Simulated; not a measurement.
## CH₅BO₂Si, SMILES O=CB(O)[SiH3]: vertical energies of changing the electron count, step by step

With the DFT code, driven from Python.

Notebook, run cell by cell (the value of a cell's last expression is shown):

In [1]:
```python
import dft as az
```

In [2]:
```python
def single_point(molecule, charge=0, unpaired=0):
    calc = molecule.calculation().basis(gaussian='6-31G*').correlation('MP2')
    if charge:
        calc = calc.charge(charge)
    if unpaired:
        calc = calc.spin('collinear', total=unpaired)
    report = calc.run().report
    if report['published_state_doubts']:
        print('  doubts:', report['published_state_doubts'])
    return report['free_energy_ev']
```

In [3]:
```python
molecule = (
    az.Crystal.molecule()
    .atom('O', [-2.588, -0.6052, 0.3968])
    .atom('C', [-1.4572, -0.5335, 0.6799])
    .atom('B', [-0.43, -0.0169, -0.3662])
    .atom('O', [-0.7442, 0.4319, -1.6842])
    .atom('Si', [1.4868, 0.0102, 0.1045])
    .atom('H', [-1.136, -0.8451, 1.6625])
    .atom('H', [-0.9662, 1.3933, -1.5768])
    .atom('H', [1.968, -1.3268, 0.4489])
    .atom('H', [1.6808, 0.9125, 1.3279])
    .atom('H', [2.269, 0.5285, -0.9904])
)
```

In [4]:
```python
# total-energy differences at one geometry
parent = single_point(molecule, 0, 0)
cation = single_point(molecule, 1, 1)
print(f'E(N)   = {parent:.5f} eV')
print(f'E(N-1) = {cation:.5f} eV  (1 unpaired)')
print(f'vertical ionisation energy {cation - parent:.3f} eV')
```
```text
E(N)   = -13733.34649 eV
E(N-1) = -13723.69790 eV  (1 unpaired)
vertical ionisation energy 9.649 eV
```

At this unrelaxed geometry removing an electron costs 9.65 eV.

Caveats:
- Total energies depend on the basis set; only differences at equal settings carry meaning.
- The geometry is a force-field or estimated start, not a minimum of this method, and the basis set is short of its limit. All parts are taken at fixed geometry, without zero-point energy. At an unrelaxed start these energies can be a whole eV from those at the minimum, and a small affinity can change sign.
- It ran for 4.5 s on 1 thread of Arm Neoverse V2, on a shared host, peak memory 0.25 GiB.
